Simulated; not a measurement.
I need energies of removing a hydrogen of C₃H₇BSn, SMILES B[CH2][SnH2][C]#C. Use the program, Python API. Settings (for the species named): PBE0, def2-SVP basis, multiplicity 1, D3BJ dispersion.

```yaml
atoms:
  - { symbol: B, position_ang: [-1.9138, 0.1890, 0.3552] }
  - { symbol: C, position_ang: [-0.9449, -0.9275, 0.7107] }
  - { symbol: Sn, position_ang: [1.0381, -0.1780, 0.6734] }
  - { symbol: C, position_ang: [1.5837, 0.5673, -1.2255] }
  - { symbol: C, position_ang: [1.7623, 0.9735, -2.3394] }
  - { symbol: H, position_ang: [-3.1203, 0.0197, 0.3061] }
  - { symbol: H, position_ang: [-1.5539, 1.3279, 0.1040] }
  - { symbol: H, position_ang: [-0.9966, -1.7292, -0.0345] }
  - { symbol: H, position_ang: [-1.1708, -1.2961, 1.7662] }
  - { symbol: H, position_ang: [1.2258, 1.1129, 1.8827] }
  - { symbol: H, position_ang: [2.1677, -1.4757, 1.1058] }
  - { symbol: H, position_ang: [1.9996, 1.3611, -3.2707] }
```

`run_bde.py`:
```python
import dft


def energy(molecule, charge=0, unpaired=0):
    calc = (
        molecule.calculation()
        .basis(gaussian="def2-SVP")
        .functional("pbe0", dispersion="d3bj")
    )
    if charge:
        calc = calc.charge(charge)
    if unpaired:
        calc = calc.spin("collinear", total=unpaired)
    report = calc.run().report
    if report["published_state_doubts"]:
        print("  doubts:", report["published_state_doubts"])
    return report["free_energy_ev"]

def without(molecule, index):
    rest = dft.Crystal.molecule()
    for i, site in enumerate(molecule.cartesian_sites):
        if i != index:
            rest = rest.atom(site.symbol, site.position_ang)
    return rest


def main() -> None:
    geometry_ang = [
        ("B", [-1.9138, 0.189, 0.3552]),
        ("C", [-0.9449, -0.9275, 0.7107]),
        ("Sn", [1.0381, -0.178, 0.6734]),
        ("C", [1.5837, 0.5673, -1.2255]),
        ("C", [1.7623, 0.9735, -2.3394]),
        ("H", [-3.1203, 0.0197, 0.3061]),
        ("H", [-1.5539, 1.3279, 0.104]),
        ("H", [-0.9966, -1.7292, -0.0345]),
        ("H", [-1.1708, -1.2961, 1.7662]),
        ("H", [1.2258, 1.1129, 1.8827]),
        ("H", [2.1677, -1.4757, 1.1058]),
        ("H", [1.9996, 1.3611, -3.2707]),
    ]
    system = dft.Crystal.molecule()
    for symbol, xyz in geometry_ang:
        system = system.atom(symbol, xyz)

    whole = energy(system, 0)
    hydrogen = energy(dft.Crystal.molecule().atom("H", (0, 0, 0)), 0, 1)
    print(f"E(molecule) = {whole:.5f} eV, E(H) = {hydrogen:.5f} eV")
    for index in [6, 8, 10]:
        radical = energy(without(system, index), 0, 1)
        print(f"H{index}: homolysis {(radical + hydrogen - whole):.3f} eV")
        anion = energy(without(system, index), -1)
        print(f"H{index}: loss of a proton {(anion - whole):.3f} eV")


if __name__ == "__main__":
    main()
```

```console
$ python run_bde.py
E(molecule) = -9721.53403 eV, E(H) = -13.61361 eV
H6: homolysis 4.479 eV
H6: loss of a proton 18.478 eV
H8: homolysis 4.607 eV
H8: loss of a proton 16.029 eV
H10: homolysis 3.253 eV
H10: loss of a proton 16.004 eV
```

What to keep in mind:
- Total energies depend on the basis set; only differences at equal settings carry meaning.
- The geometry is a force-field or estimated start, not a minimum of this method, and the basis set is short of its limit. All parts are taken at fixed geometry, without zero-point energy.
- def2 sets replace the cores of elements past krypton by effective core potentials.
- The spin-orbit lowering of heavy atoms is left out.
- Anions want diffuse functions, which this basis lacks.
- Wall time of the script: 23 s on 1 thread of Intel(R) Xeon(R) 6975P-C (Granite Rapids), on a shared host, peak memory 0.41 GiB.

(Lines on the test bed's own set-up are left out of the output.)
